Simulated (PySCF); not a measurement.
# C4H6ClGa: NMR shifts at several levels of theory, part 2 of 2

PySCF 2.14.0. Atoms count from 0. The steps go on from the part before.

## 5. Nuclear shieldings: PBE0/cc-pVDZ

What the job is given:

```
{"job": {"kind": "nmr", "xc": "PBE0", "basis": "cc-pVDZ", "pop": true}, "charge": 0, "multiplicity": 1}
Cl     1.846429    -1.394222     1.565827
C      0.761429    -0.672381     0.414899
C     -0.590632    -0.785571     0.582922
C     -1.494574    -0.057083    -0.354279
Ga    -0.183028     1.450473    -0.190648
C      1.319239     0.185114    -0.661731
H     -0.980861    -1.320164     1.454038
H     -2.519001     0.046353     0.021281
H     -1.502509    -0.452923    -1.380777
H     -0.166376     2.726383     0.707911
H      2.362855     0.468830    -0.488876
H      1.188093    -0.227165    -1.673090
```

Method: GIAO PBE0/cc-pVDZ NMR shielding, non-relativistic, gas phase.

Log:

```text
coarse grid: 49288 points
cycle   1  E = -2540.3880176322  dE =  3.108e-01  |g| = 4.293e-01  |ddm| = 6.515e+00
cycle   2  E = -2540.3573056693  dE =  3.071e-02  |g| = 5.408e-01  |ddm| = 1.969e+00
cycle   3  E = -2540.4373994388  dE = -8.009e-02  |g| = 8.275e-02  |ddm| = 1.097e+00
cycle   4  E = -2540.4391381603  dE = -1.739e-03  |g| = 3.308e-02  |ddm| = 1.985e-01
cycle   5  E = -2540.4394176381  dE = -2.795e-04  |g| = 1.040e-02  |ddm| = 6.848e-02
cycle   6  E = -2540.4394456332  dE = -2.800e-05  |g| = 3.118e-03  |ddm| = 2.262e-02
cycle   7  E = -2540.4394480640  dE = -2.431e-06  |g| = 7.122e-04  |ddm| = 5.937e-03
final grid: 102104 points
cycle   8  E = -2540.4394700491  dE =  1.617e-07  |g| = 1.082e-03  |ddm| = 3.997e-03
cycle   9  E = -2540.4394695489  dE =  5.002e-07  |g| = 1.715e-03  |ddm| = 5.131e-03
cycle  10  E = -2540.4394703875  dE = -8.386e-07  |g| = 9.408e-05  |ddm| = 3.052e-03
cycle  11  E = -2540.4394703899  dE = -2.400e-09  |g| = 1.892e-05  |ddm| = 2.069e-04
cycle  12  E = -2540.4394703900  dE = -1.028e-10  |g| = 5.186e-06  |ddm| = 4.001e-05
converged SCF energy = -2540.4394703900

GIAO shielding tensors (ppm)
atom      isotropic    diamagn.    paramagn.     s11        s22        s33       span
  0 Cl     720.923    1146.909    -425.987    514.766    627.187   1020.815    506.049
  1 C       56.932     251.799    -194.868    -36.507     86.570    120.732    157.239
  2 C       76.898     251.874    -174.976    -21.676     91.819    160.550    182.227
  3 C      172.832     246.201     -73.370    155.082    173.888    189.525     34.442
  4 Ga    1740.129    2641.393    -901.264   1510.158   1621.780   2088.449    578.291
  5 C      168.201     245.916     -77.715    152.531    164.153    187.920     35.389
  6 H       24.965      30.697      -5.732     21.435     24.795     28.665      7.230
  7 H       29.708      28.856       0.852     25.022     26.629     37.473     12.452
  8 H       30.020      29.594       0.426     24.848     26.209     39.001     14.153
  9 H       26.844      28.282      -1.438     19.819     20.328     40.384     20.565
 10 H       29.593      28.999       0.594     24.637     28.346     35.796     11.159
 11 H       29.670      29.285       0.386     25.147     25.862     38.003     12.856
```

It took 17 s on 1 thread of Arm Neoverse V1, shared host; peak memory 0.81 GiB.

In short: δ C1 139.8, C2 119.9, C5 28.6, C3 23.9, H6 6.33, H9 4.45 ppm.

## 6. Shielding tensors: PBE0/cc-pVTZ

Same as in step 5 but for these lines:

```diff
@@ -1,2 +1,2 @@
-{"job": {"kind": "nmr", "xc": "PBE0", "basis": "cc-pVDZ", "pop": true}, "charge": 0, "multiplicity": 1}
+{"job": {"kind": "nmr", "xc": "PBE0", "basis": "cc-pVTZ", "pop": true}, "charge": 0, "multiplicity": 1}
 Cl     1.846429    -1.394222     1.565827
```

With the program's defaults for keys left out, this is: GIAO PBE0/cc-pVTZ NMR shielding, non-relativistic, gas phase.

Log:

```text
coarse grid: 49288 points
cycle   1  E = -2540.4993797626  dE =  2.826e-01  |g| = 5.876e-01  |ddm| = 8.353e+00
cycle   2  E = -2540.4487007804  dE =  5.068e-02  |g| = 7.434e-01  |ddm| = 5.374e+00
cycle   3  E = -2540.5656666111  dE = -1.170e-01  |g| = 9.559e-02  |ddm| = 3.545e+00
cycle   4  E = -2540.5678463206  dE = -2.180e-03  |g| = 4.348e-02  |ddm| = 2.880e-01
cycle   5  E = -2540.5682851824  dE = -4.389e-04  |g| = 1.180e-02  |ddm| = 1.091e-01
cycle   6  E = -2540.5683186367  dE = -3.345e-05  |g| = 4.259e-03  |ddm| = 2.954e-02
cycle   7  E = -2540.5683228955  dE = -4.259e-06  |g| = 1.056e-03  |ddm| = 8.264e-03
final grid: 102104 points
cycle   8  E = -2540.5682981998  dE =  3.023e-07  |g| = 1.593e-03  |ddm| = 7.592e-03
cycle   9  E = -2540.5682970669  dE =  1.133e-06  |g| = 2.635e-03  |ddm| = 7.239e-03
cycle  10  E = -2540.5682988351  dE = -1.768e-06  |g| = 2.080e-04  |ddm| = 4.589e-03
cycle  11  E = -2540.5682988460  dE = -1.084e-08  |g| = 3.621e-05  |ddm| = 4.372e-04
cycle  12  E = -2540.5682988463  dE = -3.265e-10  |g| = 8.728e-06  |ddm| = 8.268e-05
converged SCF energy = -2540.5682988463

GIAO shielding tensors (ppm)
atom      isotropic    diamagn.    paramagn.     s11        s22        s33       span
  0 Cl     692.206    1145.913    -453.707    475.878    585.243   1015.496    539.618
  1 C       45.116     248.883    -203.767    -57.121     79.605    112.865    169.986
  2 C       63.477     250.942    -187.465    -40.666     80.597    150.501    191.167
  3 C      163.579     239.966     -76.387    145.701    164.698    180.338     34.637
  4 Ga    1643.541    2640.506    -996.964   1380.389   1519.472   2030.763    650.374
  5 C      159.013     239.990     -80.978    144.214    153.799    179.025     34.811
  6 H       24.728      29.568      -4.840     21.280     24.538     28.367      7.087
  7 H       29.605      28.898       0.707     24.919     26.508     37.388     12.470
  8 H       29.996      28.908       1.089     24.901     26.191     38.897     13.996
  9 H       26.852      27.864      -1.011     19.955     20.464     40.138     20.183
 10 H       29.428      28.715       0.713     24.534     28.234     35.517     10.984
 11 H       29.633      28.765       0.868     25.099     25.926     37.873     12.774
```

It took 53 s on 1 thread of Arm Neoverse V1, shared host; peak memory 1.2 GiB.

Key values: δ C1 142.2, C2 123.8, C5 28.3, C3 23.7, H6 6.56, H9 4.44 ppm.

## 7. Shielding tensors: PBE0/aug-cc-pVDZ

Same as in step 6 but for these lines:

```diff
@@ -1,2 +1,2 @@
-{"job": {"kind": "nmr", "xc": "PBE0", "basis": "cc-pVTZ", "pop": true}, "charge": 0, "multiplicity": 1}
+{"job": {"kind": "nmr", "xc": "PBE0", "basis": "aug-cc-pVDZ", "pop": true}, "charge": 0, "multiplicity": 1}
 Cl     1.846429    -1.394222     1.565827
```

Method: GIAO PBE0/aug-cc-pVDZ NMR shielding, non-relativistic, gas phase.

Log:

```text
coarse grid: 49288 points
cycle   1  E = -2540.3978712913  dE =  3.050e-01  |g| = 4.451e-01  |ddm| = 1.072e+01
cycle   2  E = -2540.3628073523  dE =  3.506e-02  |g| = 5.647e-01  |ddm| = 3.346e+00
cycle   3  E = -2540.4492544556  dE = -8.645e-02  |g| = 8.512e-02  |ddm| = 1.758e+00
cycle   4  E = -2540.4511106629  dE = -1.856e-03  |g| = 3.359e-02  |ddm| = 2.932e-01
cycle   5  E = -2540.4513957840  dE = -2.851e-04  |g| = 1.096e-02  |ddm| = 1.033e-01
cycle   6  E = -2540.4514263056  dE = -3.052e-05  |g| = 3.470e-03  |ddm| = 3.256e-02
cycle   7  E = -2540.4514293235  dE = -3.018e-06  |g| = 7.902e-04  |ddm| = 9.922e-03
final grid: 102104 points
cycle   8  E = -2540.4514507439  dE =  1.862e-07  |g| = 1.224e-03  |ddm| = 1.783e-02
cycle   9  E = -2540.4514500497  dE =  6.942e-07  |g| = 1.992e-03  |ddm| = 9.360e-03
cycle  10  E = -2540.4514511680  dE = -1.118e-06  |g| = 1.151e-04  |ddm| = 5.646e-03
cycle  11  E = -2540.4514511715  dE = -3.508e-09  |g| = 2.309e-05  |ddm| = 3.409e-04
cycle  12  E = -2540.4514511716  dE = -1.282e-10  |g| = 7.068e-06  |ddm| = 7.518e-05
converged SCF energy = -2540.4514511716

GIAO shielding tensors (ppm)
atom      isotropic    diamagn.    paramagn.     s11        s22        s33       span
  0 Cl     718.272    1148.566    -430.294    512.468    617.715   1024.635    512.167
  1 C       57.166     205.153    -147.987    -37.714     88.683    120.529    158.243
  2 C       76.827     217.100    -140.273    -21.156     92.056    159.582    180.739
  3 C      170.892     238.784     -67.892    152.666    172.999    187.011     34.345
  4 Ga    1718.817    2635.056    -916.239   1477.218   1602.885   2076.349    599.132
  5 C      166.744     240.144     -73.400    150.812    163.731    185.689     34.877
  6 H       24.787      33.667      -8.881     21.398     24.617     28.345      6.946
  7 H       29.679      32.652      -2.973     25.091     26.615     37.333     12.242
  8 H       30.057      30.096      -0.039     25.023     26.321     38.826     13.803
  9 H       26.773      25.649       1.124     19.857     20.372     40.090     20.234
 10 H       29.517      32.586      -3.068     24.759     28.361     35.431     10.672
 11 H       29.726      28.452       1.274     25.291     26.053     37.833     12.541
```

Run time: 33 s. Hardware: 1 thread of Arm Neoverse V1, shared host; peak memory 0.98 GiB.

In short: δ C1 138.0, C2 118.3, C5 28.4, C3 24.2, H6 6.61, H9 4.62 ppm.

## 8. Shielding tensors: PBE0/pcSseg-0

Same as in step 7 but for these lines:

```diff
@@ -1,2 +1,2 @@
-{"job": {"kind": "nmr", "xc": "PBE0", "basis": "aug-cc-pVDZ", "pop": true}, "charge": 0, "multiplicity": 1}
+{"job": {"kind": "nmr", "xc": "PBE0", "basis": "pcSseg-0", "pop": true}, "charge": 0, "multiplicity": 1}
 Cl     1.846429    -1.394222     1.565827
```

Level: GIAO PBE0/pcSseg-0 NMR shielding, non-relativistic, gas phase.

Log:

```text
coarse grid: 49288 points
cycle   1  E = -2537.3286541377  dE = -2.472e-01  |g| = 3.799e-01  |ddm| = 3.921e+00
cycle   2  E = -2537.3073314150  dE =  2.132e-02  |g| = 4.782e-01  |ddm| = 1.177e+00
cycle   3  E = -2537.3651633570  dE = -5.783e-02  |g| = 8.062e-02  |ddm| = 6.320e-01
cycle   4  E = -2537.3667019016  dE = -1.539e-03  |g| = 3.333e-02  |ddm| = 1.627e-01
cycle   5  E = -2537.3669943346  dE = -2.924e-04  |g| = 7.171e-03  |ddm| = 4.864e-02
cycle   6  E = -2537.3670080369  dE = -1.370e-05  |g| = 1.063e-03  |ddm| = 1.392e-02
cycle   7  E = -2537.3670083174  dE = -2.805e-07  |g| = 2.442e-04  |ddm| = 1.958e-03
final grid: 102104 points
cycle   8  E = -2537.3669534443  dE = -4.490e-09  |g| = 2.971e-04  |ddm| = 1.239e-03
cycle   9  E = -2537.3669534199  dE =  2.446e-08  |g| = 4.151e-04  |ddm| = 1.070e-03
cycle  10  E = -2537.3669534686  dE = -4.879e-08  |g| = 2.590e-05  |ddm| = 6.471e-04
cycle  11  E = -2537.3669534688  dE = -1.710e-10  |g| = 8.464e-06  |ddm| = 4.059e-05
converged SCF energy = -2537.3669534688

GIAO shielding tensors (ppm)
atom      isotropic    diamagn.    paramagn.     s11        s22        s33       span
  0 Cl     712.171    1144.191    -432.020    503.256    630.970   1002.288    499.033
  1 C       44.891     267.945    -223.054    -65.006     78.484    121.197    186.203
  2 C       63.622     258.295    -194.673    -46.666     78.711    158.823    205.490
  3 C      169.560     251.305     -81.746    149.861    167.987    190.831     40.970
  4 Ga    1677.357    2626.635    -949.279   1482.346   1497.477   2052.247    569.901
  5 C      164.774     249.275     -84.500    148.374    157.119    188.830     40.456
  6 H       26.751      30.531      -3.781     23.276     26.696     30.280      7.005
  7 H       31.181      30.742       0.439     26.288     27.765     39.491     13.203
  8 H       31.162      29.897       1.264     26.141     26.990     40.354     14.213
  9 H       27.712      28.038      -0.326     21.034     21.577     40.525     19.491
 10 H       31.150      30.856       0.294     25.899     29.470     38.080     12.180
 11 H       30.854      29.636       1.218     26.187     26.764     39.611     13.423
```

Run time: 8.6 s. Hardware: 1 thread of Arm Neoverse V1, shared host; peak memory 0.58 GiB.

Key values: δ C1 148.6, C2 129.9, C5 28.7, C3 24.0, H6 6.08, H9 5.12 ppm.

## 9. Comparing the runs: NMR shifts

Shifts (ppm) of some atoms, chosen among heavy atoms and hydrogens apart, with basis size and wall time:

```tsv
run	C1	C2	C3	H6	H9	Cl0	Ga4	functions	time
PBE0/6-31G*	131.8	116.0	23.4	6.20	4.97	211	159	118	15 s
PBE0/def2-SVP	137.7	117.5	21.4	6.20	4.42	240	162	136	16 s
PBE0/def2-TZVP	143.3	124.6	24.2	6.58	4.60	281	159	245	42 s
PBE0/cc-pVDZ	139.8	119.9	23.9	6.33	4.45	240	152	131	17 s
PBE0/cc-pVTZ	142.2	123.8	23.7	6.56	4.44	260	158	281	53 s
PBE0/aug-cc-pVDZ	138.0	118.3	24.2	6.61	4.62	249	156	209	33 s
PBE0/pcSseg-0	148.6	129.9	24.0	6.08	5.12	240	237	86	8.6 s
```

## 10. Results

The summary covers parts 1 to 2.

| quantity | value |
| --- | --- |
| ¹³C shifts against TMS (PBE0/6-31G*) | 131.8, 116.0, 28.3, 23.4 ppm |
| ¹H shifts against TMS (PBE0/6-31G*, means over atoms taken as alike) | 6.20, 4.97, 1.64, 1.43 ppm |
| ³⁵Cl shifts against HCl (PBE0/6-31G*) | 211 ppm |
| ⁷¹Ga shifts against GaH4- (PBE0/6-31G*) | 159 ppm |
| range of the shift of Ga4 | 152 to 237 ppm |

In words: Single values in the summary come from the first sound run of each kind (PBE0/6-31G*), which need not be the best level. At PBE0/6-31G*: The widest tensor belongs to Ga4: span 618 ppm, with a paramagnetic part of -924 ppm. Across the 7 runs the shift of Ga4 moves most, between 152 (PBE0/cc-pVDZ) and 237 ppm (PBE0/pcSseg-0). Spin-orbit coupling is left out, which matters for shieldings and couplings at and beside the heavy atoms.
